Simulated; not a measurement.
**ScSb2N3: what a guessed cell relaxes into**

Where does this trial cell of ScSb2N3 go when cell and atoms are let free?

Program: an electronic-structure code. Level of theory: DFT PBE, scalar-relativistic, plane waves, PAW. These are calculated values, not measurements.

## Step 1: The starting structure

The structure is hexagonal, space group P6/mmm (No. 191). The conventional cell has a = 4.122 Å, b = 4.122 Å, c = 8.434 Å, α = 90.00°, β = 90.00°, γ = 120.00°. Sc (site symmetry 6/mmm) has 6 N at 2.38 Å as nearest neighbours. Sb (site symmetry 6mm) has 1 N at 1.33 Å as nearest neighbours. Around N (site symmetry -6m2) lie 3 Sc at 2.38 Å and 3 N at 2.38 Å. N (site symmetry 6/mmm) has 2 Sb at 1.33 Å as nearest neighbours.

Structure file:

```
CELL_PARAMETERS angstrom
4.12178 0.00000 0.00000
-2.06089 3.56957 0.00000
0.00000 0.00000 8.43374
ATOMIC_POSITIONS crystal
Sc 0.00000 0.00000 0.00000
Sb 0.00000 0.00000 0.34289
Sb 0.00000 0.00000 0.65711
N 0.33333 0.66667 0.00000
N 0.66667 0.33333 0.00000
N 0.00000 0.00000 0.50000
```

Recipe of the guess: random cell by space group and Wyckoff sites (P6/mmm, No. 191). Lengths come from tabulated atomic sizes and are only a guess.

## Step 2: The guess as it stands, on a coarse mesh

Input file input.yaml:

```yaml
crystal:
  lattice:
    - [4.12178368, 0.0, 0.0]
    - [-2.06089184, 3.56956938, 0.0]
    - [0.0, 0.0, 8.43373511]
  atoms:
    - { symbol: Sc, position: [0.0, 0.0, 0.0] }
    - { symbol: Sb, position: [0.0, 0.0, 0.34289258] }
    - { symbol: Sb, position: [0.0, 0.0, 0.65710742] }
    - { symbol: "N", position: [0.33333333, 0.66666667, 0.0] }
    - { symbol: "N", position: [0.66666667, 0.33333333, 0.0] }
    - { symbol: "N", position: [0.0, 0.0, 0.5] }
basis:
  ecutwfc: 420
kpoints:
  mp_grid: { grid: [6, 6, 2] }
hamiltonian:
  xc: pbe
scf:
  occupations: { method: gaussian, width: 0.1 }
  lower_state_search: "off"
output:
  forces: true
  stress: true
  eigenvalues: true
```

On the command line:

```
$ dft run input.yaml --threads 1 --pin off --max-ram 2560MiB --backend cpu --events-out ev --progress --plain --runs-dir out
```

The program printed, shortened:

```text
Warning: RAYON_NUM_THREADS=1 ignored (pool sized by the plan → 1); use --threads N
[...]
Pseudopotentials: kind: paw
Pseudopotential: Sc, paw, valence charge 11, recommended cutoff 420 eV (normal), Sc.paw
Pseudopotential: Sb, paw, valence charge 15, recommended cutoff 420 eV (normal), Sb.paw
Pseudopotential: N, paw, valence charge 5, recommended cutoff 420 eV (normal), N.paw
Functional definition: PBE
[...]
Crystal: 6 atoms, lattice volume = 124.085 Å³
Basis set: ecut = 420 eV, 2417 PW (Γ), exchange–correlation on 60×60×120 points (8 copies of the dense FFT grid, shifted against one another)
Bands: 34, of which v1, the nominal top of the filled ones, is band 28 counted from 1 (27 counted from 0)
Symmetry: 24 space group operations
[...]
SCF converged after 8 iterations
Free energy (F): -16220.385916 eV
[...]
E sigma→0 (E₀):  -16220.372756 eV
Entropy (-TS):   -0.026320 eV (-4.387 meV/atom)
Fermi energy:    7.490980 eV
[...]
--- Forces (eV/Å), atoms counted from 1 ---
  atom   1  Sc     0.00000000     0.00000000     0.00000000
  atom   2  Sb    -0.00000000     0.00000000   -80.66609754
  atom   3  Sb    -0.00000000     0.00000000    80.66609754
  atom   4  N      0.00000000     0.00000000     0.00000000
  atom   5  N      0.00000000    -0.00000000     0.00000000
  atom   6  N      0.00000000     0.00000000     0.00000000
[...]
--- Stress (GPa, compression-positive) ---
      -12.743368       0.000000       0.000000
        0.000000     -12.743368       0.000000
        0.000000       0.000000     281.074003
  P = ⅓ Tr σ = 85.1958 GPa (851.958 kbar)
--- Band table (eV; the first three rows and the last of 14) ---
[...]
```

Wall time 4.6 s (1 thread of Arm Neoverse V1, shared host); peak memory 0.39 GiB.

From the probe: pressure 85.2 GPa, largest force 80.67 eV/Å, gap on this mesh none (metal). A guess like this is first relaxed loosely on the coarse mesh.

(Continued in part 2 of 3.)
